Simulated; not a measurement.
**CH₆GeSSi: geometry optimisation**

Aim: relax CH₆GeSSi at this level.

Method: RKS BHLYP-D4/def2-SVP; program: unnamed code.

### Step 1. The starting structure

SMILES `[CH2]1[SiH2][S][GeH2]1`, 10 atoms, charge 0, spin multiplicity 1.

Atoms are counted from 1 here; the program's logs count them from 0.

Bond lengths: C1–Si2 1.906 Å, C1–Ge4 1.985 Å, C1–H5 1.108 Å, C1–H6 1.108 Å, Si2–S3 2.181 Å, Si2–H7 1.506 Å, Si2–H8 1.506 Å, S3–Ge4 2.279 Å, Ge4–H9 1.553 Å, Ge4–H10 1.553 Å. Angles: Si2–C1–Ge4 93.1°, Si2–C1–H5 114.4°, Si2–C1–H6 114.3°, Ge4–C1–H5 112.7°, Ge4–C1–H6 112.7°, H5–C1–H6 108.9°, C1–Si2–S3 96.8°, C1–Si2–H7 113.6°, C1–Si2–H8 113.6°, S3–Si2–H7 112.4°, S3–Si2–H8 112.3°, H7–Si2–H8 108.0°, Si2–S3–Ge4 78.6°, C1–Ge4–S3 91.5°, C1–Ge4–H9 115.1°, C1–Ge4–H10 115.2°, S3–Ge4–H9 111.7°, S3–Ge4–H10 111.7° and more.

As a file:

```tsv
atom	x (Å)	y (Å)	z (Å)
C1	-0.7595	0.5295	0.2690
Si2	-0.0864	0.0016	-1.4340
S3	1.6142	-1.1459	-0.6935
Ge4	0.6820	-0.4157	1.2534
H5	-0.7518	1.6229	0.4448
H6	-1.7676	0.1351	0.5036
H7	-1.0473	-0.8437	-2.2276
H8	0.3372	1.1590	-2.2991
H9	1.6516	0.5045	2.0435
H10	0.2107	-1.5982	2.1430
```

### Step 2. Relaxation

The input, input.yaml:

```yaml
crystal:
  periodic: [false, false, false]
  atoms:
    - { symbol: C, position_ang: [-0.759499, 0.529451, 0.268953] }
    - { symbol: Si, position_ang: [-0.086389, 0.001582, -1.43398] }
    - { symbol: S, position_ang: [1.614176, -1.145935, -0.693537] }
    - { symbol: Ge, position_ang: [0.681989, -0.415725, 1.253437] }
    - { symbol: H, position_ang: [-0.751844, 1.622913, 0.444795] }
    - { symbol: H, position_ang: [-1.767552, 0.135089, 0.503612] }
    - { symbol: H, position_ang: [-1.047331, -0.843742, -2.227558] }
    - { symbol: H, position_ang: [0.33722, 1.158951, -2.299123] }
    - { symbol: H, position_ang: [1.651597, 0.504531, 2.043485] }
    - { symbol: H, position_ang: [0.210733, -1.598215, 2.143017] }
basis:
  gaussian: { orbitals: def2-SVP }
hamiltonian:
  xc: { name: BHLYP }
  dispersion: d4
output:
  forces: true
relax:
  f_tol: 0.003
  max_steps: 120
```

Command:

```bash
$ dft run input.yaml --threads 1 --pin off --max-ram 2560MiB --backend cpu --events-out ev --progress --plain --runs-dir out
```

Output:

```text
Warning: RAYON_NUM_THREADS=1 ignored (pool sized by the plan → 1); use --threads N
The last accepted step is kept in <dir> (removed where the run ends without a failure and the disk answers)
Engine: dft, aarch64-unknown-linux-gnu
Functional definition: BHLYP
  parameter a = 0.5
  exchange = (1 - a)*b88_x + a*exact_x
  correlation = lyp_c
1178 factors; integrals over basis functions are off by at most 3.7e-4 eV
mean field evaluation 1: about -76349.0734 eV, gradient 3.6e1 eV
mean field evaluation 2: about -76349.2816 eV, gradient 3.3e1 eV
mean field evaluation 4: about -76352.0429 eV, gradient 1.3e0 eV
mean field evaluation 8: about -76352.0647 eV, gradient 1.7e-2 eV
mean field -76352.06470313 eV, -2805.8866245516 hartree, gradient 3.3e-5 eV, S^2 0.000000; 0 other end points of the search recorded, 0 dependent functions left out
the calculation of the forces begins
reference -76352.06489074 eV, -2805.8866314464 hartree; 37, 37 occupied and 75, 75 virtual orbitals, 1178 factors
relax step   1: F+E_penalty+E_count = -76352.46479345 eV  Δ(F+E_penalty+E_count) = +0.000e0 eV  max|allowed force component| = 5.142e-1 eV/Å  Δτ_max = 0.0000 Å  (25 SCF iters, accepted)
these checks for a lower state are left out or cut short: starts, cluster_reference, orbital_swaps, neighbouring_geometries, increment
1178 factors; integrals over basis functions are off by at most 3.5e-4 eV
mean field evaluation 16: about -76352.0696 eV, gradient 2.7e0 eV
mean field -76352.09828631 eV, -2805.8878587110 hartree, gradient 7.6e-6 eV, S^2 0.000000; 0 other end points of the search recorded, 0 dependent functions left out
the calculation of the forces begins
reference -76352.09847339 eV, -2805.8878655858 hartree; 37, 37 occupied and 75, 75 virtual orbitals, 1178 factors
relax step   2: F+E_penalty+E_count = -76352.50010510 eV  Δ(F+E_penalty+E_count) = -3.531e-2 eV  max|allowed force component| = 1.986e-1 eV/Å  Δτ_max = 0.0418 Å  (30 SCF iters, accepted)
these checks for a lower state are left out or cut short: starts, cluster_reference, orbital_swaps, neighbouring_geometries, increment
1178 factors; integrals over basis functions are off by at most 3.4e-4 eV
mean field -76352.10390900 eV, -2805.8880653409 hartree, gradient 7.6e-6 eV, S^2 0.000000; 0 other end points of the search recorded, 0 dependent functions left out
the calculation of the forces begins
reference -76352.10409552 eV, -2805.8880721954 hartree; 37, 37 occupied and 75, 75 virtual orbitals, 1178 factors
relax step   3: F+E_penalty+E_count = -76352.50628920 eV  Δ(F+E_penalty+E_count) = -6.184e-3 eV  max|allowed force component| = 4.855e-2 eV/Å  Δτ_max = 0.0210 Å  (28 SCF iters, accepted)
these checks for a lower state are left out or cut short: starts, cluster_reference, orbital_swaps, neighbouring_geometries, increment
1178 factors; integrals over basis functions are off by at most 3.4e-4 eV
mean field evaluation 32: about -76352.1044 eV, gradient 1.3e-4 eV
mean field -76352.10435848 eV, -2805.8880818591 hartree, gradient 1.4e-5 eV, S^2 0.000000; 0 other end points of the search recorded, 0 dependent functions left out
the calculation of the forces begins
reference -76352.10454510 eV, -2805.8880887172 hartree; 37, 37 occupied and 75, 75 virtual orbitals, 1178 factors
relax step   4: F+E_penalty+E_count = -76352.50668652 eV  Δ(F+E_penalty+E_count) = -3.973e-4 eV  max|allowed force component| = 2.237e-2 eV/Å  Δτ_max = 0.0036 Å  (24 SCF iters, accepted)
these checks for a lower state are left out or cut short: starts, cluster_reference, orbital_swaps, neighbouring_geometries, increment
1178 factors; integrals over basis functions are off by at most 3.4e-4 eV
mean field -76352.10436670 eV, -2805.8880821610 hartree, gradient 7.4e-5 eV, S^2 0.000000; 0 other end points of the search recorded, 0 dependent functions left out
the calculation of the forces begins
reference -76352.10455333 eV, -2805.8880890197 hartree; 37, 37 occupied and 75, 75 virtual orbitals, 1178 factors
relax step   5: F+E_penalty+E_count = -76352.50670939 eV  Δ(F+E_penalty+E_count) = -2.287e-5 eV  max|allowed force component| = 3.656e-3 eV/Å  Δτ_max = 0.0026 Å  (21 SCF iters, accepted)
these checks for a lower state are left out or cut short: starts, cluster_reference, orbital_swaps, neighbouring_geometries, increment
1178 factors; integrals over basis functions are off by at most 3.4e-4 eV
mean field -76352.10436905 eV, -2805.8880822475 hartree, gradient 3.8e-5 eV, S^2 0.000000; 0 other end points of the search recorded, 0 dependent functions left out
the calculation of the forces begins
reference -76352.10455568 eV, -2805.8880891061 hartree; 37, 37 occupied and 75, 75 virtual orbitals, 1178 factors
relax step   6: F+E_penalty+E_count = -76352.50671356 eV  Δ(F+E_penalty+E_count) = -4.164e-6 eV  max|allowed force component| = 6.037e-4 eV/Å  Δτ_max = 0.0017 Å  (20 SCF iters, accepted)
1178 factors; integrals over basis functions are off by at most 3.4e-4 eV
mean field -76352.10436905 eV, -2805.8880822475 hartree, gradient 3.8e-5 eV, S^2 0.000000; 1 other end points of the search recorded, 0 dependent functions left out
the calculation of the forces begins
reference -76352.10455568 eV, -2805.8880891061 hartree; 37, 37 occupied and 75, 75 virtual orbitals, 1178 factors
Total energy: -76352.50690019 eV, -2805.9028749939 hartree
Atom 0 at    -0.746397     0.522456     0.265114 Å, force    -0.000008     0.000262     0.000188 eV/Å
Atom 1 at    -0.090955     0.004694    -1.430445 Å, force     0.000604    -0.000561     0.000357 eV/Å
Atom 2 at     1.594985    -1.126824    -0.685497 Å, force    -0.000530     0.000580    -0.000378 eV/Å
Atom 3 at     0.678597    -0.413359     1.250477 Å, force     0.000090    -0.000496    -0.000153 eV/Å
Atom 4 at    -0.741606     1.601473     0.435615 Å, force     0.000132     0.000150     0.000015 eV/Å
Atom 5 at    -1.742392     0.136825     0.494692 Å, force    -0.000084    -0.000002     0.000176 eV/Å
Atom 6 at    -1.035372    -0.832413    -2.203987 Å, force    -0.000016    -0.000202    -0.000015 eV/Å
Atom 7 at     0.324425     1.143126    -2.280439 Å, force     0.000045     0.000041    -0.000256 eV/Å
Atom 8 at     1.631665     0.491709     2.033563 Å, force    -0.000191     0.000129     0.000235 eV/Å
Atom 9 at     0.210150    -1.578788     2.124007 Å, force    -0.000042     0.000098    -0.000169 eV/Å
Dipole moment:    -0.358600     0.256790     0.246382 e Å
```

Wall time 39 s (1 thread of Arm Neoverse V2, shared host); peak memory 0.28 GiB.

Energy and force along the way:

```tsv
step	energy from step 1 (eV)	largest force component (eV/Å)
1	0.0000	0.5142
2	-0.0353	0.1986
3	-0.0415	0.0486
4	-0.0419	0.0224
5	-0.0419	0.0037
6	-0.0419	0.0006
```

Bond lengths before and after, largest changes first:

```tsv
bond	before (Å)	after (Å)	change (Å)
Si2–H7	1.506	1.480	-0.026
Si2–H8	1.506	1.480	-0.026
Ge4–H10	1.553	1.530	-0.023
Ge4–H9	1.553	1.530	-0.023
S3–Ge4	2.279	2.258	-0.021
Si2–S3	2.181	2.163	-0.018
C1–Ge4	1.985	1.969	-0.016
C1–Si2	1.906	1.890	-0.016
```

### Step 3. Summary of results

| quantity | value |
| --- | --- |
| energy gained | 0.0419 eV |
| root mean square move | 0.023 Å |
| dipole moment | 2.43 D |

**Reading.** Bond lengths: C1–Si2 1.890 Å, C1–Ge4 1.969 Å, C1–H5 1.092 Å, C1–H6 1.092 Å, Si2–S3 2.163 Å, Si2–H7 1.480 Å, Si2–H8 1.480 Å, S3–Ge4 2.258 Å, Ge4–H9 1.530 Å, Ge4–H10 1.530 Å. Angles: Si2–C1–Ge4 93.9°, Si2–C1–H5 114.1°, Si2–C1–H6 114.1°, Ge4–C1–H5 112.8°, Ge4–C1–H6 112.8°, H5–C1–H6 108.7°, C1–Si2–S3 96.0°, C1–Si2–H7 113.7°, C1–Si2–H8 113.7°, S3–Si2–H7 112.4°, S3–Si2–H8 112.4°, H7–Si2–H8 108.3°, Si2–S3–Ge4 79.3°, C1–Ge4–S3 90.8°, C1–Ge4–H9 115.2°, C1–Ge4–H10 115.2°, S3–Ge4–H9 111.9°, S3–Ge4–H10 111.9° and more. No frequencies were computed here.
